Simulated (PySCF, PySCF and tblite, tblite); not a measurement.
# C6H8GeO: a path driven as rotation about a bond, and NMR exchange, part 2 of 2

PySCF and tblite. Atoms count from 0. Earlier steps stand in the parts before.

### 11 Shieldings, end: PBE0/pcSseg-1

What the job is given:

```
{"job": {"kind": "nmr", "xc": "PBE0", "basis": "pcSseg-1", "pop": false}, "charge": 0, "multiplicity": 1}
C      0.167709     1.930709    -0.390944
C     -0.439964     0.768346    -0.169833
C     -1.944741     0.552445    -0.152256
Ge    -1.658895    -1.407640     0.044553
C      0.130256    -0.558237     0.059365
C      1.375058    -1.032711     0.266240
C      2.646135    -0.327799     0.329047
O      2.871067     0.840107     0.113958
H     -0.407838     2.826644    -0.564526
H      1.239051     2.019553    -0.402062
H     -2.416648     1.050858     0.694358
H     -2.432291     0.908420    -1.058823
H     -1.989040    -2.300949    -1.122967
H     -2.123473    -2.108921     1.296493
H      1.463819    -2.100611     0.433124
H      3.480349    -1.002304     0.614006
```

The log of the run:

```text
coarse grid: 63456 points
cycle   1  E = -2384.5460443151  dE =  5.715e-01  |g| = 1.146e+00  |ddm| = 4.135e+00
cycle   2  E = -2384.1052176148  dE =  4.408e-01  |g| = 1.837e+00  |ddm| = 3.102e+00
cycle   3  E = -2384.6827329378  dE = -5.775e-01  |g| = 4.247e-01  |ddm| = 2.660e+00
cycle   4  E = -2384.7148257447  dE = -3.209e-02  |g| = 9.450e-02  |ddm| = 4.328e-01
cycle   5  E = -2384.7160624368  dE = -1.237e-03  |g| = 2.812e-02  |ddm| = 1.011e-01
cycle   6  E = -2384.7162201088  dE = -1.577e-04  |g| = 1.387e-02  |ddm| = 3.501e-02
cycle   7  E = -2384.7162685119  dE = -4.840e-05  |g| = 2.255e-03  |ddm| = 1.618e-02
cycle   8  E = -2384.7162695628  dE = -1.051e-06  |g| = 9.753e-04  |ddm| = 3.118e-03
final grid: 134472 points
cycle   9  E = -2384.7163026327  dE =  5.151e-07  |g| = 1.753e-03  |ddm| = 3.275e-03
cycle  10  E = -2384.7163006294  dE =  2.003e-06  |g| = 3.347e-03  |ddm| = 4.861e-03
cycle  11  E = -2384.7163034083  dE = -2.779e-06  |g| = 2.140e-04  |ddm| = 3.237e-03
cycle  12  E = -2384.7163034197  dE = -1.136e-08  |g| = 3.213e-05  |ddm| = 2.248e-04
cycle  13  E = -2384.7163034199  dE = -2.246e-10  |g| = 6.746e-06  |ddm| = 3.292e-05
converged SCF energy = -2384.7163034199

GIAO shielding tensors (ppm)
atom      isotropic    diamagn.    paramagn.     s11        s22        s33       span
  0 C       52.398     254.468    -202.070    -55.482     58.616    154.060    209.542
  1 C       32.527     259.774    -227.247    -79.719     51.633    125.667    205.386
  2 C      163.257     251.899     -88.641    142.118    156.293    191.361     49.243
  3 Ge    1493.161    2755.287   -1262.127   1390.179   1505.483   1583.820    193.641
  4 C        8.820     257.318    -248.498    -64.639    -31.548    122.647    187.286
  5 C       48.159     260.082    -211.922    -47.332     65.456    126.353    173.685
  6 C       -3.598     244.568    -248.166    -90.894    -18.223     98.324    189.218
  7 O     -347.351     405.843    -753.194   -994.141   -394.353    346.442   1340.582
  8 H       25.706      30.320      -4.614     22.035     24.554     30.528      8.493
  9 H       23.382      32.029      -8.647     20.345     23.802     25.998      5.653
 10 H       28.969      30.027      -1.058     25.008     27.445     34.453      9.444
 11 H       29.091      30.155      -1.064     24.898     27.521     34.854      9.955
 12 H       26.860      28.651      -1.791     21.304     21.599     37.677     16.373
 13 H       26.867      28.621      -1.753     21.368     21.391     37.843     16.475
 14 H       25.289      33.048      -7.759     21.812     23.504     30.552      8.741
 15 H       21.890      25.769      -3.879     19.398     21.847     24.424      5.026
```

Run time: 27 s. Hardware: 1 thread of Arm Neoverse V2, shared host; peak memory 1 GiB.

In short: HOMO -7.07 eV, LUMO -2.47 eV; dipole 2.80 D.

### 12 Single-point energy, saddle of leg 1: PBE0/pcSseg-1

What the job is given:

```
{"job": {"kind": "sp", "xc": "PBE0", "basis": "pcSseg-1", "pop": false}, "charge": 0, "multiplicity": 1}
C      0.145795     1.967053     0.000435
C     -0.427127     0.767673    -0.014146
C     -1.930094     0.547709    -0.058878
Ge    -1.648132    -1.424075    -0.043071
C      0.143928    -0.583545     0.006893
C      1.392057    -1.079864     0.043939
C      2.659298    -0.366186     0.076717
O      3.735219    -0.916006     0.107715
H     -0.461453     2.858276    -0.020201
H      1.208831     2.122425     0.032587
H     -2.435544     0.981341     0.803324
H     -2.382186     0.974516    -0.953511
H     -2.015098    -2.217352    -1.269164
H     -2.087722    -2.208141     1.164909
H      1.506151    -2.158964     0.050778
H      2.596077     0.735140     0.071674
```

The log of the run:

```text
coarse grid: 63456 points
cycle   1  E = -2384.5408498416  dE =  5.751e-01  |g| = 1.150e+00  |ddm| = 4.152e+00
cycle   2  E = -2384.1040184018  dE =  4.368e-01  |g| = 1.833e+00  |ddm| = 3.575e+00
cycle   3  E = -2384.6764339286  dE = -5.724e-01  |g| = 4.397e-01  |ddm| = 3.124e+00
cycle   4  E = -2384.7119688031  dE = -3.553e-02  |g| = 1.017e-01  |ddm| = 5.281e-01
cycle   5  E = -2384.7133579882  dE = -1.389e-03  |g| = 4.307e-02  |ddm| = 1.284e-01
cycle   6  E = -2384.7137978495  dE = -4.399e-04  |g| = 1.350e-02  |ddm| = 4.723e-02
cycle   7  E = -2384.7138410602  dE = -4.321e-05  |g| = 2.515e-03  |ddm| = 1.702e-02
cycle   8  E = -2384.7138423791  dE = -1.319e-06  |g| = 8.661e-04  |ddm| = 4.078e-03
final grid: 134472 points
cycle   9  E = -2384.7138527882  dE =  3.676e-07  |g| = 1.636e-03  |ddm| = 4.296e-03
cycle  10  E = -2384.7138508699  dE =  1.918e-06  |g| = 3.457e-03  |ddm| = 5.583e-03
cycle  11  E = -2384.7138533609  dE = -2.491e-06  |g| = 2.672e-04  |ddm| = 3.925e-03
cycle  12  E = -2384.7138533775  dE = -1.659e-08  |g| = 2.360e-05  |ddm| = 2.684e-04
cycle  13  E = -2384.7138533777  dE = -1.273e-10  |g| = 8.363e-06  |ddm| = 3.090e-05
converged SCF energy = -2384.7138533777
```

Wall time 13 s (1 thread of Arm Neoverse V2, shared host); peak memory 0.79 GiB.

This run: HOMO -7.24 eV, LUMO -2.59 eV; dipole 4.09 D.

Single-point energy, minimum 1: PBE0/pcSseg-1:

What the job is given:

```
{"job": {"kind": "sp", "xc": "PBE0", "basis": "pcSseg-1", "pop": false}, "charge": 0, "multiplicity": 1}
C      0.170451     1.840965    -0.562025
C     -0.394420     0.723932    -0.117700
C     -1.848373     0.539632     0.264999
Ge    -1.668793    -1.408759    -0.142117
C      0.149795    -0.634451    -0.097708
C      1.399298    -1.077934     0.100645
C      2.545591    -0.238237     0.418313
O      3.695872    -0.605317     0.388827
H     -0.380697     2.766741    -0.600701
H      1.184576     1.867292    -0.922156
H     -2.003686     0.737755     1.326004
H     -2.535128     1.166438    -0.299808
H     -2.172989    -1.846573    -1.490220
H     -2.047054    -2.456559     0.876307
H      1.604334    -2.140653     0.053348
H      2.285863     0.790415     0.734129
```

The log of the run:

```text
coarse grid: 63456 points
cycle   1  E = -2384.5425164421  dE =  5.888e-01  |g| = 1.152e+00  |ddm| = 4.026e+00
cycle   2  E = -2384.1194145850  dE =  4.231e-01  |g| = 1.822e+00  |ddm| = 3.115e+00
cycle   3  E = -2384.6810419695  dE = -5.616e-01  |g| = 4.278e-01  |ddm| = 2.698e+00
cycle   4  E = -2384.7144924155  dE = -3.345e-02  |g| = 1.016e-01  |ddm| = 4.712e-01
cycle   5  E = -2384.7159483545  dE = -1.456e-03  |g| = 3.945e-02  |ddm| = 1.208e-01
cycle   6  E = -2384.7163088074  dE = -3.605e-04  |g| = 1.330e-02  |ddm| = 4.311e-02
cycle   7  E = -2384.7163511675  dE = -4.236e-05  |g| = 2.290e-03  |ddm| = 1.607e-02
cycle   8  E = -2384.7163522648  dE = -1.097e-06  |g| = 7.457e-04  |ddm| = 3.635e-03
final grid: 134472 points
cycle   9  E = -2384.7163792632  dE =  2.576e-07  |g| = 1.380e-03  |ddm| = 2.905e-03
cycle  10  E = -2384.7163779059  dE =  1.357e-06  |g| = 2.911e-03  |ddm| = 4.370e-03
cycle  11  E = -2384.7163796750  dE = -1.769e-06  |g| = 2.143e-04  |ddm| = 3.016e-03
cycle  12  E = -2384.7163796859  dE = -1.093e-08  |g| = 1.784e-05  |ddm| = 2.248e-04
cycle  13  E = -2384.7163796860  dE = -8.413e-11  |g| = 6.436e-06  |ddm| = 2.299e-05
converged SCF energy = -2384.7163796860
```

It took 13 s on 1 thread of Arm Neoverse V2, shared host; peak memory 0.79 GiB.

In short: HOMO -7.01 eV, LUMO -2.34 eV; dipole 4.25 D.

### 13 The path in numbers

What the job is given:

```
{"job": {"smiles": "C=C1[CH2][GeH2]/[C]1=C/C=O", "charge": 0, "mult": 1, "motion": "rotation", "what": "diene or enone", "atoms": [5, 6], "drives": [{"terms": [["t", [4, 5, 6, 7], 0.25], ["t", [4, 5, 6, 15], 0.25], ["t", [14, 5, 6, 7], 0.25], ["t", [14, 5, 6, 15], 0.25]], "by": 180, "n": 12}], "study": "path", "level": {"kind": "nmr", "xc": "PBE0", "basis": "pcSseg-1"}, "fields": [80, 250, 300], "first": 1, "seed": 709, "kind": "path"}, "charge": 0, "multiplicity": 1}
C      0.159273     1.855694     0.504055
C     -0.391846     0.729226     0.066566
C     -1.824262     0.544917    -0.389677
Ge    -1.688115    -1.389690     0.093203
C      0.138296    -0.633696     0.121866
C      1.392065    -1.094181     0.006738
C      2.562064    -0.274600    -0.275175
O      3.705498    -0.648842    -0.169203
H     -0.383839     2.786669     0.481457
H      1.152256     1.885609     0.918522
H     -2.534186     1.197172     0.114298
H     -1.918179     0.707528    -1.463836
H     -2.021366    -2.468768    -0.908065
H     -2.268814    -1.776339     1.426059
H      1.583721    -2.156263     0.101388
H      2.329835     0.744507    -0.639607
```

The log of the run:

```text
stationary points (kcal/mol above the start)
  n  kind          group   xTB      DFT    lowest mode
  0  minimum      C1       0.00     0.00      67.2
  1  saddle       Cs       1.34     1.69     -95.6
  2  intermediate C1       0.00    -0.00      67.5
  3  saddle       C1       4.11     8.33    -109.4
  4  minimum      C1       0.77     0.05      14.1

GFN2-xTB energies: T/K, barrier G, reaction G (kcal/mol), k forward, k back (1/s)
 150.00     3.40     0.53    3.5e+07   2.08e+08
 200.00     3.46     0.47   6.94e+08   2.28e+09
 250.00     3.53     0.42   4.24e+09   9.85e+09
 298.15     3.61     0.37   1.37e+10   2.57e+10
 350.00     3.70     0.32    3.4e+10    5.4e+10
 400.00     3.80     0.28   6.53e+10   9.25e+10
 500.00     4.02     0.19   1.62e+11   1.97e+11

PBE0/pcSseg-1 + D3(BJ) energies: T/K, barrier G, reaction G (kcal/mol), k forward, k back (1/s)
 150.00     7.62    -0.19       24.6         13
 200.00     7.68    -0.25   1.69e+04   9.06e+03
 250.00     7.75    -0.30   8.71e+05   4.75e+05
 298.15     7.83    -0.35   1.13e+07   6.25e+06
 350.00     7.93    -0.40   8.19e+07   4.61e+07
 400.00     8.03    -0.44   3.43e+08   1.96e+08
 500.00     8.25    -0.53   2.58e+09   1.52e+09
```

Barriers by level (kcal/mol; entropies in cal/(mol K)). Zero-point and thermal terms come from xTB in every row. ΔG‡ leaves symmetry out; the rate counts one path and all 2 saddles; effective ΔG‡, where given, is the barrier that would give that rate by Eyring's equation alone:

```csv
level,ΔE‡,with zero-point,ΔH‡,ΔS‡,ΔG‡ (298 K),ΔE of reaction,k at 298 K (1/s),effective ΔG‡
GFN2-xTB,4.11,3.30,3.00,-2.0,3.61,0.77,1.4e+10,3.62
PBE0/pcSseg-1 + D3(BJ),8.33,7.53,7.23,-2.0,7.83,0.05,1.1e+07,7.83
```

Sites that the driver pairs across this motion, and where their lines would merge (no couplings; faster rotations or exchange between molecules can average them sooner):

```csv
nucleus,sites: shielding (ppm),proton frequency (MHz),spread (Hz),coalescence (K),lines at 298 K
¹H,H9: 26.02; H9 (end): 23.38,300,793,178,–
¹³C,C0: 62.5; C0 (end): 52.4,300,763,178,–
¹³C,C5: 42.6; C5 (end): 48.2,300,422,174,–
¹⁷O,O7: -357.0; O7 (end): -347.4,300,393,173,–
¹³C,C1: 30.3; C1 (end): 32.5,300,166,167,–
¹³C,C4: 10.7; C4 (end): 8.8,300,140,166,–
¹H,H8: 26.16; H8 (end): 25.71,300,136,165,–
¹H,H15: 21.47; H15 (end): 21.89,300,125,165,–
```

Rows that set an atom against itself at the end compare its shielding in the two forms.

Lines of quadrupolar nuclei are broad, so their coalescence could hardly be seen.

### 14 Summary of results

What follows sums up all 2 parts.

| quantity | value |
| --- | --- |
| barrier (PBE0/pcSseg-1 + D3(BJ)) | ΔE‡ 8.3, ΔG‡(298 K) 7.8 kcal/mol |
| barrier (GFN2-xTB) | ΔE‡ 4.1 kcal/mol |
| rate at 298 K | 1.1e+07 s⁻¹ |
| end of the path | 0.1 kcal/mol from the start |

DFT puts the top 8.3 kcal/mol above the start (xTB: 4.1); the rate from the DFT barrier is 1.1e+07 s⁻¹ at 298 K. An error of 1.4 kcal/mol changes that rate tenfold. It was not proven that each saddle links the two ends.
